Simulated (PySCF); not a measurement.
# OsI6 (-2): ligand-field states

Aim: compute the ligand-field states of OsI6 (-2).

Computed with PySCF 2.14.0 and routines of our own; the level stands in each step. Atoms count from 0.

## Step 1: The starting structure

7 atoms, charge -2, states of the metal's open shell are computed; geometry from: model start, shaken.

## Step 2: Optimising the geometry at PBE0-D3(BJ)/def2-SVP

What the job is given:

```
{"job": {"xc": "PBE0", "basis": "def2-SVP", "d3": "d3bj", "grid": 1, "maxiter": 45, "solvent": "water", "kind": "geom"}, "charge": -2, "metal": "Os", "open_shell": "d4"}
Os     0.000020     0.004480    -0.004110
I     -0.013360    -0.006820     2.675130
I      0.000900     0.020100    -2.697380
I      2.680690     0.007350     0.005350
I     -2.688420    -0.013960    -0.000440
I      0.010430     2.669840    -0.006860
I     -0.028520    -2.709340    -0.027630
```

Command:

```
> OMP_NUM_THREADS=1 python lf_run.py task.json out
```

This one command runs all jobs of the session in turn.

Output:

```text
step   0  E = -1877.52856668  max force = 0.011861
step   1  E = -1877.52989577  max force = 0.006232
step   2  E = -1877.53103193  max force = 0.000807
step   3  E = -1877.53088114  max force = 0.001638
step   4  E = -1877.53104807  max force = 0.000632
step   5  E = -1877.53107477  max force = 0.000379
step   6  E = -1877.53108215  max force = 0.000266
optimisation converged
```

It took 14 min on 1 thread of Arm Neoverse V1, shared host; peak memory 1.4 GiB.

The steps of the relaxation: (the energy doesn't fall at every step)

| step | energy from step 0 (eV) | largest force component (eV/Å) |
| --- | --- | --- |
| 0 | 0.0000 | 0.6099 |
| 1 | -0.0362 | 0.3205 |
| 2 | -0.0671 | 0.0415 |
| 3 | -0.0630 | 0.0842 |
| 4 | -0.0675 | 0.0325 |
| 5 | -0.0682 | 0.0195 |
| 6 | -0.0684 | 0.0137 |

Distances of close pairs at the start and the end, largest changes first:

| bond | before (Å) | after (Å) | change (Å) |
| --- | --- | --- | --- |
| Os0–I5 | 2.665 | 2.726 | +0.061 |
| Os0–I1 | 2.679 | 2.738 | +0.058 |
| Os0–I3 | 2.681 | 2.727 | +0.047 |
| Os0–I2 | 2.693 | 2.738 | +0.045 |
| Os0–I4 | 2.689 | 2.728 | +0.040 |
| Os0–I6 | 2.714 | 2.729 | +0.015 |

The end geometry:

```
Os   -0.0045   -0.0025   -0.0074
I    -0.0209   -0.0332    2.7299
I     0.0107    0.0284   -2.7450
I     2.7227   -0.0033    0.0031
I    -2.7326   -0.0099   -0.0182
I     0.0176    2.7236    0.0215
I    -0.0312   -2.7314   -0.0397
```

| at the end point | value |
| --- | --- |
| point group (found at 0.08 Å tolerance) | Oh |
| rotational constants (GHz, main isotopes) | 0.134, 0.134, 0.133 |
| ⟨S²⟩ | 2.020 |

## Step 3: Ligand-field states: state-averaged CASSCF in water

What the job is given:

```
{"job": {"kind": "lf", "basis": {"metal": "x2c-TZVPall", "ligand": "x2c-SVPall"}, "nevpt": true, "solvent": "water"}, "charge": -2, "metal": "Os", "open_shell": "d4"}
Os     0.000000     0.000000     0.000000
I      2.730998     0.000000     0.000000
I     -2.730998    -0.000000    -0.000000
I     -0.000000     2.730998    -0.000000
I      0.000000    -2.730998     0.000000
I     -0.000000     0.000000     2.730998
I      0.000000    -0.000000    -2.730998
```

Level: state-averaged CASSCF of the metal d shell, SC-NEVPT2 on the averaged canonical orbitals, state-interaction spin-orbit coupling.

Output:

```text
basis functions 297, electrons 396, active (4e, 5o)
stage 1: DIIS on the effective Fock matrix, level shift 0.30
cycle   1  E = -59922.0971312936  dE = -5.992e+04  max|g| = 1.483e+00
cycle   2  E = -59923.9719561715  dE = -1.875e+00  max|g| = 7.719e-01
cycle   3  E = -59925.1211598284  dE = -1.149e+00  max|g| = 3.923e-01
cycle   4  E = -59925.1467832498  dE = -2.562e-02  max|g| = 1.947e-01
cycle   5  E = -59925.1993441436  dE = -5.256e-02  max|g| = 8.726e-02
cycle   6  E = -59925.2080850957  dE = -8.741e-03  max|g| = 3.387e-02
cycle   7  E = -59925.2099158326  dE = -1.831e-03  max|g| = 1.952e-02
cycle   8  E = -59925.2106339004  dE = -7.181e-04  max|g| = 1.273e-02
cycle   9  E = -59925.2109330107  dE = -2.991e-04  max|g| = 6.506e-03
cycle  10  E = -59925.2109794635  dE = -4.645e-05  max|g| = 7.172e-03
cycle  11  E = -59925.2110471776  dE = -6.771e-05  max|g| = 5.619e-03
cycle  12  E = -59925.2110526737  dE = -5.496e-06  max|g| = 5.568e-03
cycle  13  E = -59925.2110578543  dE = -5.181e-06  max|g| = 5.512e-03
cycle  14  E = -59925.2110602476  dE = -2.393e-06  max|g| = 4.756e-03
cycle  15  E = -59925.2110840814  dE = -2.383e-05  max|g| = 4.604e-03
cycle  16  E = -59925.2110891799  dE = -5.099e-06  max|g| = 3.801e-03
cycle  17  E = -59925.2110917489  dE = -2.569e-06  max|g| = 3.508e-03
cycle  18  E = -59925.2110949234  dE = -3.175e-06  max|g| = 4.258e-03
cycle  19  E = -59925.2110968855  dE = -1.962e-06  max|g| = 4.209e-03
cycle  20  E = -59925.2110991212  dE = -2.236e-06  max|g| = 4.045e-03
cycle  21  E = -59925.2111008931  dE = -1.772e-06  max|g| = 3.911e-03
cycle  22  E = -59925.2111028124  dE = -1.919e-06  max|g| = 3.759e-03
cycle  23  E = -59925.2111045844  dE = -1.772e-06  max|g| = 3.612e-03
cycle  24  E = -59925.2111050994  dE = -5.150e-07  max|g| = 3.570e-03
cycle  25  E = -59925.2111054867  dE = -3.872e-07  max|g| = 3.538e-03
cycle  26  E = -59925.2111074172  dE = -1.931e-06  max|g| = 3.364e-03
stage 2: quasi-Newton rotations from the point of smallest gradient
cycle  29  E = -59925.2111214074  dE = -1.399e-05  max|g| = 1.140e-03
cycle  30  E = -59925.2111253396  dE = -3.932e-06  max|g| = 3.250e-04
cycle  31  E = -59925.2111260579  dE = -7.183e-07  max|g| = 2.538e-04
cycle  32  E = -59925.2111261068  dE = -4.889e-08  max|g| = 6.763e-05
cycle  33  E = -59925.2111261138  dE = -7.043e-09  max|g| = 1.358e-05
cycle  34  E = -59925.2111261141  dE = -3.492e-10  max|g| = 2.968e-06
converged average energy = -59925.2111261141

 mult deg   label        CASSCF/cm-1   NEVPT2/cm-1
   3   3   3T1g                0.0           0.0
   1   3   1T2g             7253.1        7290.8
   1   2   1Eg              8167.4        7791.8
   1   1   1A1g            16113.3       17573.0
   5   2   5Eg              7564.6       19581.6
   3   2   3Eg             16932.4       27782.5
   3   3   3T1g            20504.4       31636.7
   3   3   3T2g            21007.3       32043.3
   3   1   3A1g            21592.6       32283.8
   3   1   3A2g            22281.2       32987.9
   3   2   3Eg             22671.4       33021.4
   1   3   1T2g            24646.5       35333.4
   1   1   1A2g            24667.8       35363.1
   1   2   1Eg             26875.0       36461.8
   1   3   1T1g            26111.4       36527.3
   1   1   1A1g            32751.6       38266.2
   3   3   3T2g            31650.7       40258.9
   3   3   3T1g            31484.5       40745.5
   1   3   1T1g            36153.7       44058.9
   1   3   1T2g            37461.2       45104.7
   5   3   5T2g            34217.8       51340.8
   3   3   3T1g            43144.8       57918.5
   3   3   3T2g            43680.8       58441.2
   3   3   3T2g            46400.8       59669.9
   3   3   3T1g            48919.5       61856.3
   1   3   1T2g            47690.7       62011.9
   3   2   3Eg             47778.7       62311.0
   1   2   1Eg             49352.8       63575.8
   1   1   1A1g            50464.3       64258.8
   1   3   1T2g            53007.6       64952.1
   3   3   3T1g            55346.1       65248.8
   1   3   1T1g            54965.5       66439.5
   1   1   1A2g            54768.5       66628.7
   1   2   1Eg             61266.4       70935.5
   3   1   3A2g            60842.5       70969.4
   1   3   1T2g            65332.8       72437.1
   1   2   1Eg             73226.9       78321.9
   1   1   1A1g            78568.3       82163.3
   3   3   3T1g            74435.1       83871.0
   3   3   3T2g            78598.1       86193.1
   1   3   1T1g            77356.5       86547.6
   1   3   1T2g            85163.6       89100.4
   1   1   1A1g           112211.3      102075.5

spin-orbit levels / cm-1
      0.00  x1  3T1g 0.91 1A1g 0.06
   3076.64  x3  3T1g 0.98
   5463.04  x3  3T1g 0.85 1T2g 0.14
   5654.17  x2  3T1g 0.88 1Eg 0.10
  13050.07  x3  1T2g 0.84 3T1g 0.14
  13363.03  x2  1Eg 0.88 3T1g 0.10
  23338.30  x1  1A1g 0.87 3T1g 0.07 3T1g 0.04
  24120.86  x1  5Eg 0.96
  24154.51  x3  5Eg 0.95
  24196.16  x2  5Eg 0.94
  24211.77  x3  5Eg 0.93
  24244.09  x1  5Eg 0.92
  31403.57  x3  3Eg 0.77 3T1g 0.06 3T2g 0.05
  32266.09  x3  3Eg 0.91
  34518.59  x1  3T1g 0.89 5Eg 0.04
  34797.64  x3  3T1g 0.63 3A1g 0.15 3Eg 0.08
  35531.10  x2  3T2g 0.81 3T1g 0.06 3T1g 0.05
  35918.04  x3  3T2g 0.78 3Eg 0.09 3Eg 0.04
  36420.15  x3  3Eg 0.40 3T2g 0.36 1T2g 0.12
  37019.80  x3  3A2g 0.45 3T1g 0.30 3Eg 0.11
  37376.38  x3  3A1g 0.76 3T1g 0.16 3Eg 0.04
  37535.14  x3  3A2g 0.42 3T1g 0.37 3Eg 0.04
  37693.04  x2  3T1g 0.88 3T2g 0.06
  38148.58  x3  3Eg 0.85 3T2g 0.08
  38491.38  x1  3T2g 0.80 1A2g 0.13 3T2g 0.06
  38551.02  x3  3T2g 0.36 3Eg 0.33 3T1g 0.23
```

It took 6.1 min on 1 thread of Arm Neoverse V1, shared host; peak memory 1.2 GiB.

Warnings kept with the result: an active orbital is not mainly the metal shell.

An active orbital is only 54 % metal, under the run's own bar for a metal shell, so levels, ζ, ground spin and magnetism of this run may not be those of the metal's shell and are not read here.

## Step 4: Ligand-field states: state-averaged CASSCF (avg hs) in water

What the job is given:

```
{"job": {"kind": "lf", "basis": {"metal": "x2c-TZVPall", "ligand": "x2c-SVPall"}, "nevpt": true, "solvent": "water", "avg": "hs"}, "charge": -2, "metal": "Os", "open_shell": "d4"}
Os     0.000000     0.000000     0.000000
I      2.730998     0.000000     0.000000
I     -2.730998    -0.000000    -0.000000
I     -0.000000     2.730998    -0.000000
I      0.000000    -2.730998     0.000000
I     -0.000000     0.000000     2.730998
I      0.000000    -0.000000    -2.730998
```

With the program's defaults for keys left out, this is: state-averaged CASSCF of the metal d shell, SC-NEVPT2 on the averaged canonical orbitals, state-interaction spin-orbit coupling.

Output:

```text
basis functions 297, electrons 396, active (4e, 5o)
stage 1: DIIS on the effective Fock matrix, level shift 0.30
cycle   1  E = -59922.1474931917  dE = -5.992e+04  max|g| = 1.483e+00
cycle   2  E = -59924.1296546472  dE = -1.982e+00  max|g| = 7.638e-01
cycle   3  E = -59925.1977437190  dE = -1.068e+00  max|g| = 3.561e-01
cycle   4  E = -59925.1792484971  dE =  1.850e-02  max|g| = 2.791e-01
cycle   5  E = -59925.2629674204  dE = -8.372e-02  max|g| = 1.039e-01
cycle   6  E = -59925.2796342774  dE = -1.667e-02  max|g| = 3.226e-02
cycle   7  E = -59925.2841164420  dE = -4.482e-03  max|g| = 1.298e-02
cycle   8  E = -59925.2835478542  dE =  5.686e-04  max|g| = 2.909e-02
cycle   9  E = -59925.2843769461  dE = -8.291e-04  max|g| = 2.685e-02
cycle  10  E = -59925.2840631192  dE =  3.138e-04  max|g| = 2.461e-02
cycle  11  E = -59925.2836702989  dE =  3.928e-04  max|g| = 2.922e-02
cycle  12  E = -59925.2831954090  dE =  4.749e-04  max|g| = 3.691e-02
cycle  13  E = -59925.2811914274  dE =  2.004e-03  max|g| = 5.264e-02
cycle  14  E = -59925.2794910817  dE =  1.700e-03  max|g| = 6.431e-02
cycle  15  E = -59925.2777165388  dE =  1.775e-03  max|g| = 7.329e-02
stage 2: quasi-Newton rotations from the point of smallest gradient
cycle  17  E = -59925.2853161694  dE = -1.200e-03  max|g| = 1.007e-02
cycle  18  E = -59925.2857647315  dE = -4.486e-04  max|g| = 8.439e-03
cycle  19  E = -59925.2858182569  dE = -5.353e-05  max|g| = 4.298e-03
cycle  20  E = -59925.2858723233  dE = -5.407e-05  max|g| = 4.074e-04
cycle  21  E = -59925.2858742955  dE = -1.972e-06  max|g| = 3.259e-04
cycle  22  E = -59925.2858749223  dE = -6.267e-07  max|g| = 7.691e-05
cycle  23  E = -59925.2858749327  dE = -1.043e-08  max|g| = 3.095e-05
cycle  24  E = -59925.2858749344  dE = -1.673e-09  max|g| = 6.033e-06
converged average energy = -59925.2858749344

 mult deg   label        CASSCF/cm-1   NEVPT2/cm-1
   3   3   3T1g                0.0           0.0
   1   3   1T2g             8008.9        7761.9
   1   2   1Eg              8904.3        8297.9
   1   1   1A1g            17063.2       19830.8
   5   2   5Eg              5397.6       21556.4
   3   2   3Eg             15394.1       30016.4
   3   3   3T1g            19818.4       34294.0
   3   3   3T2g            20377.4       34711.5
   3   1   3A1g            20941.8       34936.0
   3   1   3A2g            21649.7       35689.4
   3   2   3Eg             22051.9       35709.0
   1   3   1T2g            24183.3       38085.9
   1   1   1A2g            24165.9       38135.3
   1   2   1Eg             26603.4       39071.9
   1   3   1T1g            25830.3       39357.1
   1   1   1A1g            33722.1       39707.1
   3   3   3T2g            31691.7       43341.3
   3   3   3T1g            31481.8       43880.9
   1   3   1T1g            36432.2       47259.7
   1   3   1T2g            37924.8       48227.6
   5   3   5T2g            33483.9       54446.2
   3   3   3T1g            42745.4       61057.3
   3   3   3T2g            43492.8       61586.6
   3   3   3T2g            46172.8       62769.6
   1   3   1T2g            47818.4       65250.8
   3   3   3T1g            49609.0       65291.6
   3   2   3Eg             48208.6       65852.7
   1   2   1Eg             49709.4       67098.5
   1   1   1A1g            50981.6       67808.7
   3   3   3T1g            55190.4       68309.1
   1   3   1T2g            53608.2       68395.8
   1   3   1T1g            55693.1       69928.3
   1   1   1A2g            55289.6       70141.0
   1   2   1Eg             62307.9       74562.2
   3   1   3A2g            62771.6       74900.0
   1   3   1T2g            66395.7       75862.4
   1   2   1Eg             74911.1       82152.0
   3   3   3T1g            76863.4       85501.8
   1   1   1A1g            80805.0       85877.3
   3   3   3T2g            81124.5       87615.9
   1   3   1T1g            79952.8       88039.9
   1   3   1T2g            88134.9       90042.3
   1   1   1A1g           118877.6       93504.0

spin-orbit levels / cm-1
      0.00  x1  3T1g 0.92 1A1g 0.05
   3130.82  x3  3T1g 0.98
   5596.93  x3  3T1g 0.85 1T2g 0.13
   5829.82  x2  3T1g 0.89 1Eg 0.09
  13666.43  x3  1T2g 0.84 3T1g 0.14
  13973.53  x2  1Eg 0.89 3T1g 0.09
  25569.43  x1  1A1g 0.84 3T1g 0.07 3T1g 0.04
  26208.25  x1  5Eg 0.96
  26243.57  x3  5Eg 0.95
  26287.95  x2  5Eg 0.94
  26301.79  x3  5Eg 0.93
  26349.60  x1  5Eg 0.90 1A1g 0.05
  33778.34  x3  3Eg 0.79 3T1g 0.05 3T2g 0.04
  34599.26  x3  3Eg 0.91
  37216.19  x1  3T1g 0.89 5Eg 0.04 1A1g 0.03
  37517.46  x3  3T1g 0.65 3A1g 0.15 3Eg 0.07
  38231.50  x2  3T2g 0.80 3T1g 0.07 3T1g 0.05
  38602.35  x3  3T2g 0.79 3Eg 0.07 3Eg 0.05
  39205.44  x3  3Eg 0.40 3T2g 0.37 1T2g 0.11
  39789.52  x3  3A2g 0.41 3T1g 0.33 3Eg 0.11
  40116.89  x3  3A1g 0.75 3T1g 0.16 3Eg 0.04
  40274.60  x3  3A2g 0.47 3T1g 0.32 3Eg 0.05
  40507.13  x2  3T1g 0.87 3T2g 0.07
  40940.96  x3  3Eg 0.85 3T2g 0.08
  41236.41  x1  3T2g 0.81 1A2g 0.12 3T2g 0.06
  41348.72  x3  3T2g 0.36 3Eg 0.32 3T1g 0.25
```

It took 4.9 min on 1 thread of Arm Neoverse V1, shared host; peak memory 1.2 GiB.

Warnings kept with the result: an active orbital is not mainly the metal shell.

An active orbital is only 55 % metal, under the run's own bar for a metal shell, so levels, ζ, ground spin and magnetism of this run may not be those of the metal's shell and are not read here.

## Step 5: What came out

| quantity | value |
| --- | --- |
| rotational constants (main isotopes) | 0.13, 0.13, 0.13 GHz |

What this shows: Over 6 steps the energy fell by 0.068 eV; of the close pairs, Os0–I5 changed most, 2.665 to 2.726 Å. The next job takes another geometry, as its input shows. No frequency check was run at this level, so the end point may be a saddle. Steps 3, 4 are set aside: its active space failed the test for the metal's shell.
